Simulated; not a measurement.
# Zn2F: a trial structure relaxed, part 3 of 3

Where does Zn2F go from the start given, anti-CaCl2 type (Pnnm, No. 58)?

DFT PBE, scalar-relativistic, plane waves, PAW. The steps go on from the part before.

## 4. Relaxing cell and atoms

File input.yaml:

```yaml
crystal:
  lattice:
    - [-1.3445590463, 2.0548319369, 4.5702198447]
    - [1.3445590463, -2.0548319369, 4.5702198447]
    - [1.3445590463, 2.0548319369, -4.5702198447]
  atoms:
    - { symbol: Zn, position: [0.8029927637, 0.3029927637, 0.5] }
    - { symbol: Zn, position: [0.1970072363, 0.6970072363, 0.5] }
    - { symbol: F, position: [0.0, 0.0, 0.0] }
basis:
  ecutwfc: 420
kpoints:
  mp_grid: { grid: [20, 20, 20] }
hamiltonian:
  xc: pbe
scf:
  occupations: { method: gaussian, width: 0.1 }
output:
  forces: true
  stress: true
  eigenvalues: true
relax:
  adjacent_minimum: "off"
  f_tol: 0.01
  max_steps: 80
  cell: { stress_tol: 0.05 }
```

The run is started by

```sh
$ dft run input.yaml --threads 1 --pin off --max-ram 2560MiB --backend cpu --events-out ev --progress --plain --runs-dir out
```

Output:

```text
Warning: RAYON_NUM_THREADS=1 ignored (pool sized by the plan → 1); use --threads N
basis.fft_grid_basis auto: the FFT boxes are laid along the combinations [[1, 0, 1], [0, 1, 1], [0, 0, 1]] of the cell's own vectors, 4.110, 2.689 and 5.188 Å long. The dense box has 30×18×36 points. Along the cell's own vectors, as sized, it would have 36×36×36, 2.40 times as many. Of the 8 symmetry operations that the crystal satisfies within crystal.symmetry.tolerance (time reversal apart; of a slab, those that keep its plane) the dense box along the cell's own vectors carries 8, and the one as laid loses 6 of those. basis.fft_grid_basis: typed keeps the cell's own vectors: state it where this run's energies or levels are differenced outside the engine with another run's, or held beside a run that keeps those vectors.
Engine: dft, aarch64-unknown-linux-gnu
Pseudopotentials: kind: paw
Pseudopotential: Zn, paw, valence charge 12, recommended cutoff 420 eV (normal), Zn.paw
Pseudopotential: F, paw, valence charge 7, recommended cutoff 420 eV (normal), F.paw
Functional definition: PBE
  parameter kappa = 0.804
  parameter beta = 0.06672455060314922
  exchange = pbe_x(kappa = kappa, mu = beta*pi^2/3)
  correlation = pbe_c(beta = beta)
Crystal: 3 atoms, lattice volume = 50.507 Å³
Basis set: ecut = 420 eV, 993 PW (Γ), FFT grids on a1+a3, a2+a3, a3, exchange–correlation on 60×36×72 points (8 copies of the dense FFT grid, shifted against one another)
Bands: 20, of which v1, the nominal top of the filled ones, is band 16 counted from 1 (15 counted from 0)
Symmetry: 8 space group operations
Space group: Immm (ITA 71), of the structure as read, at distance tolerance 3.7e-5 Å
k-points: 1166 of 8000
Non-local potential: Zn, projectors of the file, l = 0: 2, l = 1: 2, l = 2: 3, l = 3: 1
Non-local potential: F, projectors of the file, l = 0: 2, l = 1: 2, l = 2: 1
PAW form: soft (Blöchl's): semilocal exchange-correlation on the pseudo side does not see the compensation charge
PAW one-centre angular grid: Zn, 590 points (default); XC on 64 Gauss nodes
PAW one-centre angular grid: F, 110 points (default); XC on 64 Gauss nodes
Initial density: superposition of atomic densities (neutral atoms: chi_scale 0, normalization atom), corrected by the library's trained network
Initial wavefunctions: pseudopotential atomic-orbital guess
Functional: x = pbe(κ = 0.804, μ = 0.2195149727645171), c = pbe(β = 0.06672455060314922)
SCF iter   1: F=—  HF=-7446.405706 eV  |F-HF|=—  |Δ(HF+E_count)|=         —  Δρ=2.29e-3  dr2=2.66e-3  ethr=1.77e-3  ⟨swp⟩=5.5  Hψ=102984  notcnv=0
preconditioner: auto → LDOS  [metal: Δε(μ)=0.010 eV  Ē_g=12.872 eV  σ=0.100 eV  W_gap=0.05  n_scr=10 (ndim 8)  ℏωp=29.1 eV  f_vac=0.158  D(μ)=0.62/eV (n_scr^D=2)  β→1.0]
SCF iter   2: F=—  HF=-7446.407412 eV  |F-HF|=—  |Δ(HF+E_count)|=   1.71e-3  Δρ=2.78e-3  dr2=2.52e-3  ethr=8.58e-6  ⟨swp⟩=2.0  Hψ=50754  notcnv=0  defer=33
SCF iter   3: F=—  HF=-7446.406582 eV  |F-HF|=—  |Δ(HF+E_count)|=   8.30e-4  Δρ=1.41e-3  dr2=5.19e-4  ethr=8.13e-6  ⟨swp⟩=2.0  Hψ=39811  notcnv=0  defer=33
SCF iter   4: F=—  HF=-7446.406287 eV  |F-HF|=—  |Δ(HF+E_count)|=   2.95e-4  Δρ=2.67e-4  dr2=2.18e-5  ethr=1.67e-6  ⟨swp⟩=2.0  Hψ=38200  notcnv=0  defer=33
SCF iter   5: F=—  HF=-7446.406274 eV  |F-HF|=—  |Δ(HF+E_count)|=   1.28e-5  Δρ=7.97e-5  dr2=1.85e-6  ethr=7.02e-8  ⟨swp⟩=2.0  Hψ=40926  notcnv=0  defer=33
SCF iter   6: F=-7446.406274 eV  HF=-7446.406274 eV  |F-HF|=5.10e-8  |Δ(HF+E_count)|=   5.24e-8  Δρ=1.23e-5  dr2=4.85e-8  ethr=3.23e-10  ⟨swp⟩=5.1  Hψ=118599  notcnv=0
SCF 1 converged in 6 iterations: F = -7446.406274 eV  dr2 = 4.85e-8
relax step   1: F+E_penalty+E_count = -7446.40627397 eV  Δ(F+E_penalty+E_count) = +0.000e0 eV  max|allowed force component| = 2.901e-3 eV/Å  Δτ_max = 0.0000 Å  P = -0.100 GPa  Ω = 50.507 Å³  (6 SCF iters, dr2 threshold 1.00e-7 eV, accepted)
Crystal: 3 atoms, lattice volume = 50.513 Å³
Initial density: handed on by an earlier stage of this run
Initial wavefunctions: those handed on with the density
iter 1 solved again at ethr=7.70e-8 eV; its pass at ethr=3.10e-3 eV (dr2=2.39e-5 eV) is discarded
SCF iter   1: F=—  HF=-7446.407047 eV  |F-HF|=—  |Δ(HF+E_count)|=         —  Δρ=3.61e-4  dr2=2.56e-5  ethr=7.70e-8  ⟨swp⟩=3.1  Hψ=140645  notcnv=0
preconditioner: auto → LDOS  [metal: Δε(μ)=0.002 eV  Ē_g=12.898 eV  σ=0.100 eV  W_gap=0.01  n_scr=10 (ndim 8)  ℏωp=29.1 eV  f_vac=0.165  D(μ)=0.59/eV (n_scr^D=2)  β→1.0]
SCF iter   2: F=—  HF=-7446.407046 eV  |F-HF|=—  |Δ(HF+E_count)|=   6.43e-7  Δρ=2.86e-4  dr2=2.37e-5  ethr=7.70e-8  ⟨swp⟩=2.0  Hψ=40249  notcnv=0
SCF iter   3: F=—  HF=-7446.407039 eV  |F-HF|=—  |Δ(HF+E_count)|=   7.42e-6  Δρ=1.55e-4  dr2=6.37e-6  ethr=7.64e-8  ⟨swp⟩=2.0  Hψ=40233  notcnv=0
SCF iter   4: F=—  HF=-7446.407035 eV  |F-HF|=—  |Δ(HF+E_count)|=   3.50e-6  Δρ=4.43e-5  dr2=5.31e-7  ethr=2.06e-8  ⟨swp⟩=2.0  Hψ=36583  notcnv=0
SCF iter   5: F=-7446.407035 eV  HF=-7446.407035 eV  |F-HF|=2.18e-8  |Δ(HF+E_count)|=   2.38e-7  Δρ=8.18e-6  dr2=1.70e-8  ethr=9.68e-10  ⟨swp⟩=5.5  Hψ=102227  notcnv=0
SCF 2 converged in 5 iterations: F = -7446.407035 eV  dr2 = 1.70e-8
relax step   2: F+E_penalty+E_count = -7446.40703480 eV  Δ(F+E_penalty+E_count) = -7.608e-4 eV  max|allowed force component| = 2.723e-3 eV/Å  Δτ_max = 0.0000 Å  P = -0.059 GPa  Ω = 50.513 Å³  energy of the carried Pulay correction = -1.154e-5 eV  (5 SCF iters, dr2 threshold 3.00e-7 eV, accepted)
Crystal: 3 atoms, lattice volume = 50.562 Å³
iter 1 solved again at ethr=2.37e-7 eV; its pass at ethr=3.10e-3 eV (dr2=7.34e-5 eV) is discarded
SCF iter   1: F=—  HF=-7446.407221 eV  |F-HF|=—  |Δ(HF+E_count)|=         —  Δρ=4.67e-4  dr2=6.11e-5  ethr=2.37e-7  ⟨swp⟩=3.2  Hψ=140908  notcnv=0
preconditioner: auto → LDOS  [metal: Δε(μ)=0.006 eV  Ē_g=12.898 eV  σ=0.100 eV  W_gap=0.03  n_scr=10 (ndim 8)  ℏωp=29.1 eV  f_vac=0.166  D(μ)=0.53/eV (n_scr^D=2)  β→1.0]
SCF iter   2: F=—  HF=-7446.407214 eV  |F-HF|=—  |Δ(HF+E_count)|=   7.40e-6  Δρ=4.44e-4  dr2=6.06e-5  ethr=1.97e-7  ⟨swp⟩=2.0  Hψ=41408  notcnv=0
SCF iter   3: F=—  HF=-7446.407196 eV  |F-HF|=—  |Δ(HF+E_count)|=   1.70e-5  Δρ=1.64e-4  dr2=7.22e-6  ethr=1.95e-7  ⟨swp⟩=2.0  Hψ=41253  notcnv=0
SCF iter   4: F=—  HF=-7446.407192 eV  |F-HF|=—  |Δ(HF+E_count)|=   4.05e-6  Δρ=4.96e-5  dr2=6.56e-7  ethr=2.33e-8  ⟨swp⟩=2.0  Hψ=39734  notcnv=0
SCF iter   5: F=-7446.407192 eV  HF=-7446.407192 eV  |F-HF|=5.93e-10  |Δ(HF+E_count)|=   1.84e-7  Δρ=6.69e-6  dr2=9.94e-9  ethr=8.05e-10  ⟨swp⟩=5.5  Hψ=104818  notcnv=0
SCF 3 converged in 5 iterations: F = -7446.407192 eV  dr2 = 9.94e-9
relax step   3: F+E_penalty+E_count = -7446.40719224 eV  Δ(F+E_penalty+E_count) = -1.574e-4 eV  max|allowed force component| = 1.171e-3 eV/Å  Δτ_max = 0.0016 Å  P = -0.031 GPa  Ω = 50.562 Å³  energy of the carried Pulay correction = -1.346e-4 eV  (5 SCF iters, dr2 threshold 2.50e-7 eV, accepted)
Crystal: 3 atoms, lattice volume = 50.516 Å³
iter 1 solved again at ethr=2.39e-7 eV; its pass at ethr=3.10e-3 eV (dr2=7.41e-5 eV) is discarded
SCF iter   1: F=—  HF=-7446.407315 eV  |F-HF|=—  |Δ(HF+E_count)|=         —  Δρ=4.89e-4  dr2=6.78e-5  ethr=2.39e-7  ⟨swp⟩=2.9  Hψ=130183  notcnv=0
preconditioner: auto → none  [metal: Δε(μ)=0.004 eV  Ē_g=12.904 eV  σ=0.100 eV  W_gap=0.02  n_scr=10 (ndim 8)  ℏωp=29.1 eV  f_vac=0.165  D(μ)=0.51/eV (n_scr^D=0)]
SCF iter   2: F=—  HF=-7446.407276 eV  |F-HF|=—  |Δ(HF+E_count)|=   3.85e-5  Δρ=1.96e-4  dr2=6.02e-6  ethr=2.19e-7  ⟨swp⟩=2.0  Hψ=39384  notcnv=0
SCF iter   3: F=—  HF=-7446.407276 eV  |F-HF|=—  |Δ(HF+E_count)|=   4.59e-8  Δρ=9.94e-5  dr2=2.71e-6  ethr=1.94e-8  ⟨swp⟩=2.0  Hψ=41374  notcnv=0
SCF iter   4: F=—  HF=-7446.407276 eV  |F-HF|=—  |Δ(HF+E_count)|=   3.08e-7  Δρ=3.97e-5  dr2=3.09e-7  ethr=8.74e-9  ⟨swp⟩=2.0  Hψ=41255  notcnv=0
SCF iter   5: F=—  HF=-7446.407276 eV  |F-HF|=—  |Δ(HF+E_count)|=   1.41e-7  Δρ=1.52e-5  dr2=5.40e-8  ethr=9.95e-10  ⟨swp⟩=3.0  Hψ=41569  notcnv=0
SCF iter   6: F=-7446.407276 eV  HF=-7446.407276 eV  |F-HF|=1.28e-9  |Δ(HF+E_count)|=   1.11e-8  Δρ=2.59e-6  dr2=1.60e-9  ethr=1.35e-10  ⟨swp⟩=4.4  Hψ=82083  notcnv=0
SCF 4 converged in 6 iterations: F = -7446.407276 eV  dr2 = 1.60e-9
relax step   4: F+E_penalty+E_count = -7446.40727623 eV  Δ(F+E_penalty+E_count) = -8.398e-5 eV  max|allowed force component| = 5.700e-3 eV/Å  Δτ_max = 0.0035 Å  P = +0.028 GPa  Ω = 50.516 Å³  energy of the carried Pulay correction = -7.949e-5 eV  (6 SCF iters, dr2 threshold 4.19e-8 eV, accepted)
Initial wavefunctions: pseudopotential atomic-orbital guess (no wavefunctions were taken with the density)
iter 1 solved again at ethr=3.40e-8 eV; its pass at ethr=3.10e-3 eV (dr2=1.05e-5 eV) is discarded
SCF iter   1: F=—  HF=-7446.406850 eV  |F-HF|=—  |Δ(HF+E_count)|=         —  Δρ=1.79e-4  dr2=4.91e-7  ethr=3.40e-8  ⟨swp⟩=3.6  Hψ=174994  notcnv=0
preconditioner: auto → none  [metal: Δε(μ)=0.004 eV  Ē_g=12.905 eV  σ=0.100 eV  W_gap=0.02  n_scr=10 (ndim 8)  ℏωp=29.1 eV  f_vac=0.165  D(μ)=0.51/eV (n_scr^D=0)]
SCF iter   2: F=—  HF=-7446.407264 eV  |F-HF|=—  |Δ(HF+E_count)|=   4.14e-4  Δρ=8.94e-5  dr2=1.28e-7  ethr=1.58e-9  ⟨swp⟩=2.1  Hψ=40909  notcnv=0
SCF iter   3: F=—  HF=-7446.407422 eV  |F-HF|=—  |Δ(HF+E_count)|=   1.59e-4  Δρ=2.27e-5  dr2=1.46e-7  ethr=4.14e-10  ⟨swp⟩=2.0  Hψ=41502  notcnv=0
SCF iter   4: F=—  HF=-7446.407424 eV  |F-HF|=—  |Δ(HF+E_count)|=   1.95e-6  Δρ=2.19e-6  dr2=3.89e-10  ethr=4.14e-10  ⟨swp⟩=2.0  Hψ=41314  notcnv=0
SCF iter   5: F=—  HF=-7446.407425 eV  |F-HF|=—  |Δ(HF+E_count)|=   5.76e-8  Δρ=9.51e-7  dr2=1.78e-10  ethr=1.25e-12  ⟨swp⟩=2.0  Hψ=41464  notcnv=0
SCF iter   6: F=-7446.407425 eV  HF=-7446.407425 eV  |F-HF|=6.19e-10  |Δ(HF+E_count)|=   5.03e-9  Δρ=3.09e-7  dr2=1.58e-11  ethr=1.00e-12  ⟨swp⟩=4.9  Hψ=128273  notcnv=0
SCF 5 converged in 6 iterations: F = -7446.407425 eV  dr2 = 1.58e-11
relax step   5: F+E_penalty+E_count = -7446.40742451 eV  Δ(F+E_penalty+E_count) = -1.483e-4 eV  max|allowed force component| = 5.640e-3 eV/Å  Δτ_max = 0.0000 Å  P = +0.033 GPa  Ω = 50.516 Å³  stress off target by 7.25e-2 GPa  SCF on the basis re-selected at this cell (its energy is not comparable with the rows above)  (6 SCF iters)
basis re-selected at this cell: Δ(F+E_penalty+E_count) = -1.483e-4 eV, ΔP = +0.005 GPa vs the last step (what re-selecting the basis moved, of the pressure what is left beyond the Pulay correction that the steps carried, after the strain that the cell walked since its last selection, with what the two solves' SCF thresholds leave and, on support functions, any second-order correction that the steps lacked; it is no measure of the basis error at this ecutwfc). This SCF's stress stands 7.25e-2 GPa from its target on what of the cell is left free (relax.cell.stress_tol is 5.00e-2 GPa) and its largest allowed force component is 5.64e-3 eV/Å (relax.f_tol is 1.00e-2 eV/Å): not within both, so this SCF does not close the relaxation
Crystal: 3 atoms, lattice volume = 50.573 Å³
Basis set: ecut = 420 eV, 1001 PW (Γ), FFT grids on a1+a3, a2+a3, a3, exchange–correlation on 60×36×72 points (8 copies of the dense FFT grid, shifted against one another)
iter 1 solved again at ethr=7.40e-8 eV; its pass at ethr=3.10e-3 eV (dr2=2.29e-5 eV) is discarded
SCF iter   1: F=—  HF=-7446.407352 eV  |F-HF|=—  |Δ(HF+E_count)|=         —  Δρ=2.04e-4  dr2=2.49e-5  ethr=7.40e-8  ⟨swp⟩=2.2  Hψ=121744  notcnv=0
preconditioner: auto → none  [metal: Δε(μ)=0.007 eV  Ē_g=12.901 eV  σ=0.100 eV  W_gap=0.04  n_scr=10 (ndim 8)  ℏωp=29.1 eV  f_vac=0.165  D(μ)=0.50/eV (n_scr^D=0)]
SCF iter   2: F=—  HF=-7446.407333 eV  |F-HF|=—  |Δ(HF+E_count)|=   1.91e-5  Δρ=1.82e-4  dr2=9.99e-6  ethr=7.40e-8  ⟨swp⟩=2.0  Hψ=41412  notcnv=0
SCF iter   3: F=—  HF=-7446.407328 eV  |F-HF|=—  |Δ(HF+E_count)|=   4.91e-6  Δρ=3.56e-5  dr2=3.53e-7  ethr=3.22e-8  ⟨swp⟩=2.0  Hψ=41324  notcnv=0
SCF iter   4: F=—  HF=-7446.407328 eV  |F-HF|=—  |Δ(HF+E_count)|=   9.95e-9  Δρ=1.52e-5  dr2=3.25e-8  ethr=1.14e-9  ⟨swp⟩=2.6  Hψ=38475  notcnv=0
SCF iter   5: F=-7446.407328 eV  HF=-7446.407328 eV  |F-HF|=1.05e-8  |Δ(HF+E_count)|=   2.76e-8  Δρ=5.65e-6  dr2=6.66e-9  ethr=4.24e-11  ⟨swp⟩=5.0  Hψ=93421  notcnv=0
SCF 6 converged in 5 iterations: F = -7446.407328 eV  dr2 = 6.66e-9
relax step   6: F+E_penalty+E_count = -7446.40732843 eV  Δ(F+E_penalty+E_count) = +9.608e-5 eV  max|allowed force component| = 1.341e-3 eV/Å  Δτ_max = 0.0008 Å  P = -0.004 GPa  Ω = 50.573 Å³  energy of the carried Pulay correction = -1.125e-4 eV  (5 SCF iters, dr2 threshold 1.31e-8 eV, accepted)
iter 1 solved again at ethr=3.32e-8 eV; its pass at ethr=3.10e-3 eV (dr2=1.03e-5 eV) is discarded
SCF iter   1: F=—  HF=-7446.406898 eV  |F-HF|=—  |Δ(HF+E_count)|=         —  Δρ=1.65e-4  dr2=2.93e-7  ethr=3.32e-8  ⟨swp⟩=3.7  Hψ=174869  notcnv=0
preconditioner: auto → none  [metal: Δε(μ)=0.006 eV  Ē_g=12.900 eV  σ=0.100 eV  W_gap=0.03  n_scr=10 (ndim 8)  ℏωp=29.1 eV  f_vac=0.165  D(μ)=0.50/eV (n_scr^D=0)]
SCF iter   2: F=—  HF=-7446.407296 eV  |F-HF|=—  |Δ(HF+E_count)|=   3.98e-4  Δρ=8.26e-5  dr2=9.48e-8  ethr=9.46e-10  ⟨swp⟩=2.1  Hψ=41110  notcnv=0
SCF iter   3: F=—  HF=-7446.407431 eV  |F-HF|=—  |Δ(HF+E_count)|=   1.35e-4  Δρ=2.50e-5  dr2=1.01e-7  ethr=3.06e-10  ⟨swp⟩=2.0  Hψ=41479  notcnv=0
SCF iter   4: F=—  HF=-7446.407438 eV  |F-HF|=—  |Δ(HF+E_count)|=   7.44e-6  Δρ=1.14e-6  dr2=1.01e-10  ethr=3.06e-10  ⟨swp⟩=2.1  Hψ=41285  notcnv=0
SCF iter   5: F=-7446.407439 eV  HF=-7446.407439 eV  |F-HF|=3.99e-10  |Δ(HF+E_count)|=   2.45e-8  Δρ=2.16e-7  dr2=9.29e-12  ethr=1.00e-12  ⟨swp⟩=6.7  Hψ=121644  notcnv=0
SCF 7 converged in 5 iterations: F = -7446.407439 eV  dr2 = 9.29e-12
relax step   7: F+E_penalty+E_count = -7446.40743852 eV  Δ(F+E_penalty+E_count) = -1.101e-4 eV  max|allowed force component| = 1.269e-3 eV/Å  Δτ_max = 0.0000 Å  P = -0.004 GPa  Ω = 50.573 Å³  stress off target by 1.13e-2 GPa  SCF on the basis re-selected at this cell (its energy is not comparable with the rows above)  (5 SCF iters)
basis re-selected at this cell: Δ(F+E_penalty+E_count) = -1.101e-4 eV, ΔP = +0.001 GPa vs the last step (what re-selecting the basis moved, of the pressure what is left beyond the Pulay correction that the steps carried, after the strain that the cell walked since its last selection, with what the two solves' SCF thresholds leave and, on support functions, any second-order correction that the steps lacked; it is no measure of the basis error at this ecutwfc). This SCF's stress stands 1.13e-2 GPa from its target on what of the cell is left free (relax.cell.stress_tol is 5.00e-2 GPa) and its largest allowed force component is 1.27e-3 eV/Å (relax.f_tol is 1.00e-2 eV/Å): within both
SCF converged after 5 iterations
Free energy (F): -7446.407439 eV
Harris-Foulkes:  -7446.407439 eV  (|F-HF|=3.99e-10)
Internal energy: -7446.404920 eV  (E = F + TS)
E sigma→0 (E₀):  -7446.406179 eV
Entropy (-TS):   -0.002518 eV (-0.839 meV/atom)
Fermi energy:    6.455190 eV
--- Per-component energies (eV) ---
  E_band       = -33.777571
  E_kinetic    = 466.832318
  E_local      = -4422.810630  (includes V_loc(G=0)·N_el)
  E_nonlocal   = 1299.600616
  E_hartree    = 1842.114856
  E_xc         = -353.106025
  E_vxc        = -204.619206  (∫ρ·V_xc dr)
  E_paw        = -3854.409714  (= ΣΔE_a)
  E_vpaw       = -857.011686  (= ΣTr[D̂ρ^β])
  E_aug_tail   = 0.001391  (compensation charges beyond the density's cutoff)
  E_ewald      = -2424.627732
  E_smearing   = -0.002518  (= −TS)
  E_closure    = 0.000000  (closes the sum)
  Σ components = -7446.407439   (vs F -7446.407439, Δ=0.00e0)
--- Forces (eV/Å), atoms counted from 1 ---
  atom   1  Zn     0.00000000     0.00000000    -0.00126884
  atom   2  Zn     0.00000000     0.00000000     0.00126884
  atom   3  F      0.00000000     0.00000000     0.00000000
  max |Σ_I F_I| component: 2.17e-19 eV/Å
--- Stress (GPa, compression-positive) ---
       -0.004779       0.000000       0.000000
        0.000000      -0.011320       0.000000
        0.000000       0.000000       0.005465
  P = ⅓ Tr σ = -0.0035 GPa (-0.035 kbar)
--- Band table (eV; the first three rows and the last of 1166) ---
  k-point 0: bands = ["-17.5214", "-1.8648", "-1.6950", "-0.8439", "-0.8100", "-0.7775", "-0.7704", "-0.7557", "-0.5755", "-0.4146", "-0.1404", "0.0702", "0.1807", "1.6575", "2.4665", "7.3189", "10.0102", "10.5081", "12.0590", "14.6419"]
  k-point 1: bands = ["-17.5121", "-1.8401", "-1.6472", "-0.8906", "-0.8296", "-0.7778", "-0.7406", "-0.7296", "-0.5719", "-0.5012", "-0.1530", "0.1727", "0.1899", "1.6664", "2.4221", "7.1848", "10.0693", "10.7710", "12.1533", "14.3548"]
  k-point 2: bands = ["-17.4849", "-1.7682", "-1.5153", "-0.9561", "-0.8722", "-0.7946", "-0.7275", "-0.6828", "-0.6396", "-0.5438", "-0.1912", "0.2255", "0.3752", "1.6892", "2.3041", "6.9039", "10.1740", "11.5116", "12.4286", "13.9012"]
  k-point 1165: bands = ["-17.5138", "-2.5285", "-1.4684", "-0.8953", "-0.8254", "-0.7762", "-0.7686", "-0.6381", "-0.6320", "-0.5916", "-0.3770", "-0.1416", "1.3198", "2.4263", "2.6699", "6.4395", "7.7749", "9.7306", "16.0560", "17.4755"]
--- Relaxed structure (5 steps of the walk, 5 accepted, 2 SCFs on fresh bases) ---
  F+E_penalty+E_count = -7446.40743852 eV   max|allowed force component| = 1.269e-3 eV/Å   (the final SCF, on the basis selected at the relaxed cell)
  cell:  # Å, volume = 50.5733 Å³
    - [-1.3340060481752125, 2.0715132553671785, 4.575257014935917]
    - [1.3340060481752125, -2.0715132553671785, 4.575257014935917]
    - [1.3340060481752125, 2.0715132553671785, -4.575257014935917]
  atoms:
    - { symbol: Zn, position: [0.8025234815745224, 0.3025234815745226, 0.49999999999999983] }
    - { symbol: Zn, position: [0.19747651842547737, 0.6974765184254775, 0.5000000000000001] }
    - { symbol: F, position: [-7.907731716253093e-21, -7.907731716253093e-21, 0.0] }
```

Run time: 7.4 min. Hardware: 1 thread of Arm Neoverse V2, shared host; peak memory 1.2 GiB.

Relaxation path:

```
step  E - E(step 1) (eV/cell)  largest force component (eV/Å)  pressure (GPa)  volume (Å³)
   1                   0.0000                          0.0029           -0.10        50.51
   2                  -0.0008                          0.0027           -0.06        50.51
   3                  -0.0009                          0.0012           -0.03        50.56
   4                  -0.0010                          0.0057            0.03        50.52
   5                  -0.0012                          0.0056            0.03        50.52
   6                  -0.0011                          0.0013            0.00        50.57
   7                  -0.0012                          0.0013            0.00        50.57
```

Step 1 is the start. Steps 5, 7 each repeat the geometry before them on a plane-wave basis chosen anew, so the energy can jump there without any move.

Lengths and angles in the start's conventional setting:

|  | before | after | change |
| --- | --- | --- | --- |
| a (Å) | 2.689 | 2.668 | -0.8 % |
| b (Å) | 4.110 | 4.143 | +0.8 % |
| c (Å) | 9.140 | 9.151 | +0.1 % |
| volume (Å³/atom) | 16.84 | 16.86 | +0.1 % |
| shortest distance (Å) | 2.247 | 2.246 | -0.1 % |
| space group (0.01 Å) | Immm | Immm | same |

The run keeps the 8 symmetry operations of the start, so it could not have lowered the symmetry.

## 5. A further run, with the input changed

File input.yaml:

```yaml
crystal:
  lattice:
    - [-1.3340060482, 2.0715132554, 4.5752570149]
    - [1.3340060482, -2.0715132554, 4.5752570149]
    - [1.3340060482, 2.0715132554, -4.5752570149]
  atoms:
    - { symbol: Zn, position: [0.8025234816, 0.3025234816, 0.5] }
    - { symbol: Zn, position: [0.1974765184, 0.6974765184, 0.5] }
    - { symbol: F, position: [0.0, 0.0, 0.0] }
basis:
  ecutwfc: 420
kpoints:
  mp_gri: { grid: [20, 20, 20] }
hamiltonian:
  xc: pbe
scf:
  occupations: { method: gaussian, width: 0.1 }
  max_iter: 80
output:
  forces: true
  eigenvalues: true
  stress: true
```

The run is started by

```sh
$ dft run input.yaml --threads 1 --pin off --max-ram 2560MiB --backend cpu --events-out ev --progress --plain --runs-dir out
```

Output:

```text
Error: YAML parse error: error: line 13 column 3: unknown field `mp_gri`, expected one of mp_grid, list, band_path, initial_grid, further_shifts
  --> <input>:13:3
   |
11 |   ecutwfc: 420
12 | kpoints:
13 |   mp_gri: { grid: [20, 20, 20] }
   |   ^ unknown field `mp_gri`, expected one of mp_grid, list, band_path, initial_grid, further_shifts
14 | hamiltonian:
15 |   xc: pbe
   |
```

Run time: 0.03 s. Hardware: 1 thread of Arm Neoverse V2, shared host; peak memory 0.019 GiB.

## 6. What went wrong

The program refused the input before any cycle. Its message: «line 13 column 3: unknown field `mp_gri`, expected one of mp_grid, list, band_path, initial_grid, further_shifts»

In the input, kpoints.mp_gri.grid is [20, 20, 20]; kpoints.mp_grid.grid is missing. A key is misspelt, and the program accepts no key that it doesn't know.

Remedy: correct the name of the key.

## 7. Results

The summary covers parts 1 to 3. Changes of volume or cell count from the first structure of part 1.

Formation energies count from the elements, computed with the same settings in runs not shown here.

| quantity | value |
| --- | --- |
| cell (conventional) | a = 2.668 Å, b = 4.143 Å, c = 9.151 Å, α = 90.00°, β = 90.00°, γ = 90.00° |
| space group | Immm (No. 71) |
| volume | 16.86 Å³/atom |
| gap on the mesh | none (metal) |
| formation energy from the elements | -0.917 eV/atom |

The structure ended in another space group than at the start: Pnnm to Immm. With -0.92 eV/atom it lies under the elements, which doesn't yet make it stable against other compounds of them. The final runs have no spin polarisation, so no magnetic state was tried and one may lie lower.
